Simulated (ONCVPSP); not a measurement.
**Ga: generating and testing an ONCV potential**

Do these settings give a usable potential? It is generated, then checked for transferability, scattering, ghosts and hardness.

The numbers are computed with ONCVPSP 4.0.1.1 (patched build) (PBEsol, scalar-relativistic, spin-unpolarised reference atom).

### Step 1. The atom and the settings

Typed settings, in words:

| Property | Result |
| --- | --- |
| element | gallium (Ga, Z = 31) |
| type | optimised norm-conserving Vanderbilt (ONCV) |
| frozen core | [Ar] 3d10 |
| valence charge | 3 |
| reference configuration | 4s1.75 4p1.25 |
| partial waves | 4s: rc 1.70 bohr, ncon 4, nbas 8, qcut 4.5 1/bohr, 2 projectors, debl 0.6 Ha; 4p: rc 1.56 bohr, ncon 4, nbas 9, qcut 4.2 1/bohr, local; d scattering state at 0.11 Ha: rc 2.30 bohr, ncon 3, nbas 8, qcut 4.4 1/bohr, 2 projectors, debl 0.9 Ha |
| local potential | the p channel |
| core correction | not asked for |

### Step 2. Generation

Contents of Ga.dat:

```
# ATOM AND REFERENCE CONFIGURATION
# atsym  z   nc   nv     iexc    psfile
  Ga 31.00    6    2  -116133      upf
#
#   n    l    f
    1    0    2.00
    2    0    2.00
    2    1    6.00
    3    0    2.00
    3    1    6.00
    3    2   10.00
    4    0    1.75
    4    1    1.25
#
# PSEUDOPOTENTIAL AND OPTIMIZATION
# lmax
    2
#
#   l,   rc,      ep,       ncon, nbas, qcut
    0    1.70    0.00    4    8    4.50
    1    1.56    0.00    4    9    4.20
    2    2.30    0.11    3    8    4.40
#
# LOCAL POTENTIAL
# lloc, lpopt,  rc(5),   dvloc0
    1    5    1.56    0.00
#
# VANDERBILT-KLEINMAN-BYLANDER PROJECTORs
# l, nproj, debl
    0    2    0.60
    1    0    2.70
    2    2    0.90
#
# MODEL CORE CHARGE
# icmod, fcfact, rcfact
    0    0.00    0.00
#
# LOG DERIVATIVE ANALYSIS
# epsh1, epsh2, depsh
   -2.00    5.00    0.02
#
# OUTPUT GRID
# rlmax, drl
    6.00    0.01
#
# TEST CONFIGURATIONS
# ncnf
    4
# nvcnf
#   n    l    f
    2
    4    0    2.00
    4    1    1.00
#
    2
    4    0    2.00
    4    1    0.00
#
    2
    4    0    1.00
    4    1    0.00
#
    2
    4    0    2.00
    4    1    0.50
#
```

Started as:

```
oncvpsp.x < Ga.dat > Ga.out
```

Output in Ga.out (without the consistency checks and plot data):

```text
ONCVPSP  (Optimized Norm-Conservinng Vanderbilt PSeudopotential)
scalar-relativistic version 4.0.1.1, modified

#   n    l    f        energy (Ha)
    1    0    2.00    -3.7563839E+02
    2    0    2.00    -4.6366530E+01
    2    1    6.00    -4.0377125E+01
    3    0    2.00    -5.4493467E+00
    3    1    6.00    -3.6451143E+00
    3    2   10.00    -7.2231281E-01
    4    0    1.75    -3.4012937E-01
    4    1    1.25    -1.0218277E-01

Reference configufation results
  iterations    30
  all-electron total energy (Ha)   -1.94239994D+03

Begin loop to  construct optimized pseudo wave functions
and semi-local pseudopoentials for all angular momenta

   Wellstate for l =  0  n =  5
     eigenvalue =   0.2599
     asymptotic potential =   0.7599
     half-point radius =  6.0257

Calculating optimized projector #   1

 for l=   0

    Fraction of norm inside rc  0.258075
    Optimizing pswf for qcut=   4.49 a_B^-1,  ecut=  10.09 Ha
    Residual kinetic energy error=  7.36D-05 Ha

    Energy error per electron        Cutoff
         Ha          eV             Ha
         0.01000     0.27211        5.24
         0.00100     0.02721        7.76
         0.00010     0.00272        9.80
         0.00001     0.00027       21.47

Calculating optimized projector #   2

 for l=   0

    Fraction of norm inside rc  0.105611
    Optimizing pswf for qcut=   4.49 a_B^-1,  ecut=  10.09 Ha
    Residual kinetic energy error=  1.47D-04 Ha

    Energy error per electron        Cutoff
         Ha          eV             Ha
         0.01000     0.27211        4.77
         0.00100     0.02721        7.29
         0.00010     0.00272       15.90
         0.00001     0.00027       72.63

Calculating optimized projector #   1

 for l=   1

    Fraction of norm inside rc  0.064504
    Optimizing pswf for qcut=   4.19 a_B^-1,  ecut=   8.77 Ha
    Residual kinetic energy error=  6.51D-04 Ha

    Energy error per electron        Cutoff
         Ha          eV             Ha
         0.01000     0.27211        1.40
         0.00100     0.02721        5.41
         0.00010     0.00272       98.02
         0.00001     0.00027      117.06

   Wellstate for l =  2  n =  4
     eigenvalue =   0.1100
     asymptotic potential =   0.6100
     half-point radius = 11.3275

   Wellstate for l =  2  n =  5
     eigenvalue =   1.0100
     asymptotic potential =   1.5100
     half-point radius =  4.9916

Calculating optimized projector #   1

 for l=   2

    Fraction of norm inside rc  0.024496
    Optimizing pswf for qcut=   4.40 a_B^-1,  ecut=   9.70 Ha
    Residual kinetic energy error=  6.15D-05 Ha

    Energy error per electron        Cutoff
         Ha          eV             Ha
         0.01000     0.27211        0.93
         0.00100     0.02721        5.59
         0.00010     0.00272        9.08
         0.00001     0.00027       45.52

Calculating optimized projector #   2

 for l=   2

    Fraction of norm inside rc  0.233006
    Optimizing pswf for qcut=   4.40 a_B^-1,  ecut=   9.70 Ha
    Residual kinetic energy error=  3.85D-02 Ha

    Energy error per electron        Cutoff
         Ha          eV             Ha
         0.01000     0.27211       18.33
         0.00100     0.02721       63.26

Construct Vanderbilt / Kleinmman-Bylander projectors

B matrix Hermiticity error, ll=   0
   1   2    2.2836E-05

  Orthonormal projector coefficients  5.6535E+00 -4.2160E+00

B matrix Hermiticity error, ll=   2
   1   2    1.3277E-05

  Orthonormal projector coefficients -8.0178E+00  2.8298E+00

Pseudoatom total energy   -2.040793

Diagnostic tests using Vanderbilt-Kleinman-Bylander pseudopotentials
  1 or more projectors used as specified by nproj input data

   l    rcore       rmatch      e in        delta e   norm test  slope test

   0   1.7064872   1.7582998  -0.3401294  -0.0000012   1.0000253   1.0000100
   0   1.7064872   1.7582998   0.2598706   0.0000023   1.0001354   1.0001354

   1   1.5600313   1.6073972  -0.1021828   0.0000024   1.0000155   1.0000140

   2   2.3014527   2.3713298   0.1100000  -0.0004468   0.9971617   0.9971617
run_diag: lschvkbbe ERROR   2   3   2  60  1.01000000E+00  8.58999999E-01
   2   2.3014527   2.3713298   1.0100000  -0.1510000   2.6830936   6.2090867

 Testing for bound ghosts
   n   l    E NL Schr. Eq   E Basis Diag.   E Cutoff

   1   0       -0.340131       -0.327611     89.34

 Testing for highly-localized positive-energy ghosts
       l    <radius>/rc     E Basis Diag.   E Cutoff

       0        0.489744        2.610047     89.34  WARNING - GHOST(+)

       2        0.484293        0.358577     64.33  WARNING - GHOST(+)

Test configuration 0

   n   l     f        eae           eps        diff
   1   0  2.0000 -375.63838889
   2   0  2.0000  -46.36653016
   2   1  6.0000  -40.37712480
   3   0  2.0000   -5.44934669
   3   1  6.0000   -3.64511434
   3   2 10.0000   -0.72231281
   4   0  1.7500   -0.34012937   -0.34013059   -1.22D-06
   4   1  1.2500   -0.10218277   -0.10218038    2.39D-06

    Total energies and differences
      AE_ref= -1.94239994D+03  AE_tst= -1.94239994D+03  dif=  0.00D+00
      PS_ref= -2.04079324D+00  PS_tst= -2.04079324D+00  dif=  2.22D-15
      PSP excitation error= -2.22D-15

Test configuration 1

   n   l     f        eae           eps        diff
   1   0  2.0000 -375.61965393
   2   0  2.0000  -46.34864928
   2   1  6.0000  -40.35920948
   3   0  2.0000   -5.43072042
   3   1  6.0000   -3.62649692
   3   2 10.0000   -0.70419174
   4   0  2.0000   -0.32937413   -0.32948890   -1.15D-04
   4   1  1.0000   -0.09447944   -0.09438638    9.31D-05

    Total energies and differences
      AE_ref= -1.94239994D+03  AE_tst= -1.94245904D+03  dif= -5.91D-02
      PS_ref= -2.04079324D+00  PS_tst= -2.09992902D+00  dif= -5.91D-02
      PSP excitation error=  3.32D-05

Test configuration 2

   n   l     f        eae           eps        diff
   1   0  2.0000 -375.92733777
   2   0  2.0000  -46.65355864
   2   1  6.0000  -40.66447422
   3   0  2.0000   -5.73608184
   3   1  6.0000   -3.93199529
   3   2 10.0000   -1.00907077
   4   0  2.0000   -0.60131681   -0.60246830   -1.15D-03

    Total energies and differences
      AE_ref= -1.94239994D+03  AE_tst= -1.94225032D+03  dif=  1.50D-01
      PS_ref= -2.04079324D+00  PS_tst= -1.89114524D+00  dif=  1.50D-01
      PSP excitation error= -2.31D-05

Test configuration 3

   n   l     f        eae           eps        diff
   1   0  2.0000 -376.37605627
   2   0  2.0000  -47.09223196
   2   1  6.0000  -41.10399110
   3   0  2.0000   -6.17882276
   3   1  6.0000   -4.37474556
   3   2 10.0000   -1.44746884
   4   0  1.0000   -0.95668758   -0.95322702    3.46D-03

    Total energies and differences
      AE_ref= -1.94239994D+03  AE_tst= -1.94147356D+03  dif=  9.26D-01
      PS_ref= -2.04079324D+00  PS_tst= -1.11424480D+00  dif=  9.27D-01
      PSP excitation error= -1.69D-04

Test configuration 4

   n   l     f        eae           eps        diff
   1   0  2.0000 -375.76202856
   2   0  2.0000  -46.49009673
   2   1  6.0000  -40.50078163
   3   0  2.0000   -5.57232879
   3   1  6.0000   -3.76816382
   3   2 10.0000   -0.84569045
   4   0  2.0000   -0.45774685   -0.45826336   -5.17D-04
   4   1  0.5000   -0.20636738   -0.20638374   -1.64D-05

    Total energies and differences
      AE_ref= -1.94239994D+03  AE_tst= -1.94238455D+03  dif=  1.54D-02
      PS_ref= -2.04079324D+00  PS_tst= -2.02545703D+00  dif=  1.53D-02
      PSP excitation error=  5.11D-05
```

It took 4.7 s on 1 thread of Neoverse-N1, shared host.

All-electron and pseudo partial waves u(r) = r·R(r), from the program's wave files:

```csv
r (bohr),4s AE,4s PS
0.115,0.1656,0.0023
0.230,0.0720,0.0095
0.345,-0.1927,0.0263
0.460,-0.3140,0.0559
0.575,-0.2811,0.0999
0.690,-0.1586,0.1576
0.805,-0.0014,0.2267
0.920,0.1572,0.3035
1.035,0.3007,0.3837
1.150,0.4219,0.4626
1.265,0.5191,0.5355
1.380,0.5936,0.5985
1.495,0.6477,0.6485
1.610,0.6841,0.6841
1.725,0.7057,0.7057
1.840,0.7150,0.7150
1.955,0.7143,0.7143
2.070,0.7055,0.7055
2.185,0.6903,0.6903
2.300,0.6703,0.6702
2.415,0.6465,0.6465
2.530,0.6201,0.6201
2.645,0.5920,0.5920
2.760,0.5627,0.5627
2.875,0.5329,0.5329
2.990,0.5031,0.5031
```

### Step 3. The configuration tests of the same run

Excitation and ionisation energies from 4s1.75 4p1.25, with the error of the potential.

| valence configuration | charge | ΔE all-electron (eV) | error AE − PS (meV) |
| --- | --- | --- | --- |
| 4s2 4p1 | 0 | -1.608 | +0.9 |
| 4s2 4p0 | +1 | 4.072 | -0.6 |
| 4s1 4p0 | +2 | 25.208 | -4.6 |
| 4s2 4p0.5 | +0.5 | 0.419 | +1.4 |

### Step 4. Logarithmic derivatives

Taken from the files of the generation run. The phase is arctan(r·R′/R) of the radial function R, unwrapped, with energies in Ha. A pole is an energy at which the radial function vanishes at the test radius. The pseudo phase is shifted by a multiple of π to meet the all-electron one at the reference energy. Levels narrower than the energy grid can be missing from the poles. The last column is the largest difference on the grid between −0.5 and +0.5 Ha.

| channel | radius (bohr) | reference (Ha) | poles AE | poles PS | window around the reference with phases within 0.05 rad (Ha) | largest difference near zero (rad) |
| --- | --- | --- | --- | --- | --- | --- |
| s | 1.73 | -0.34 | 2.61 | 2.27, 3.29 | below 2.4 | 0.000 |
| p | 1.58 | -0.10 | 4.71 | 3.37 | below 0.8 | 0.018 |
| d | 2.33 | 0.11 | -0.69, 2.28 | 0.33, 2.73 | -0.3 to 0.3 | 2.969 |

Phases (rad) along the scan:

```csv
E (Ha),d AE,d PS,s AE,s PS
-1.98,1.302,-1.803,1.001,0.999
-1.62,1.264,-1.827,0.862,0.860
-1.26,1.201,-1.861,0.629,0.628
-0.90,0.981,-1.909,0.231,0.230
-0.54,-1.871,-1.989,-0.319,-0.319
-0.18,-2.115,-2.138,-0.783,-0.783
0.18,-2.505,-2.508,-1.064,-1.064
0.54,-3.394,-6.491,-1.230,-1.230
0.90,-4.136,-7.279,-1.337,-1.337
1.26,-4.429,-7.567,-1.410,-1.411
1.62,-4.569,-7.696,-1.465,-1.469
1.98,-4.656,-7.769,-1.509,-1.520
2.34,-4.723,-7.817,-1.546,-1.589
2.70,-4.786,-7.852,-1.579,-4.495
3.06,-4.861,-7.880,-1.610,-4.684
3.42,-4.978,-7.903,-1.640,-4.725
3.78,-5.254,-7.925,-1.671,-4.755
4.14,-6.320,-7.946,-1.706,-4.781
4.50,-7.321,-7.966,-1.748,-4.807
4.86,-7.577,-7.989,-1.799,-4.835
```

### Step 5. Plane-wave cutoff and ghosts

Read off the output, the cutoffs (Ha) at which the residual kinetic energy of the hardest occupied pseudo-wave falls to 1 and 0.1 mHa per electron: 7.8 Ha and 98 Ha.

The program's own ghost test: no bound ghost flagged; GHOST(+) flagged for s at 71.0 eV, d at 9.8 eV.

Cutoff (Ha) at which the first wave of each channel reaches a given error (Ha per electron):

```csv
error,s,p,d
1.0e-02,5.2,1.4,0.9
3.2e-03,6.5,1.9,2.4
1.0e-03,7.8,5.4,5.6
3.2e-04,8.8,41.5,7.4
1.0e-04,9.8,98.0,9.1
3.2e-05,13.0,108.9,16.4
1.0e-05,21.5,117.1,45.5
```

### Step 6. What came out

```
                                                quantity                   value
  cutoffs for 1 and 0.1 mHa per electron, occupied waves        7.8 Ha and 98 Ha
                                            bound ghosts              none found
                                          GHOST(+) flags  s at 71 eV, d at 10 eV
                            largest test error (AE − PS)   -4.6 meV, for 4s1 4p0
largest phase difference near zero energy, channels read               2.969 rad
```

In words: By total energies transferability is very good: the largest error is 4.6 meV on 25.2 eV, for 4s1 4p0. The potential is soft on the atom at that tolerance: the looser tolerance needs 7.8 Ha. The tighter tolerance needs 98 Ha, and converged work needs a cutoff nearer that. At the looser tolerance the 4s wave is the slowest; 4p needs 5 Ha. No bound ghost shows below the valence levels. Near zero energy the largest phase difference among the channels read is 2.97 rad, in the d channel. A step near π is an extra or missing state, not a misfit of shape. The pseudo curves have a pole with no partner nearby in the atom's: d at 0.33 Ha. At positive energy that is a spurious or a displaced resonance. The program also flags highly localised states, GHOST(+) (s, d). These are tests on the free atom; a crystal test is still owed.
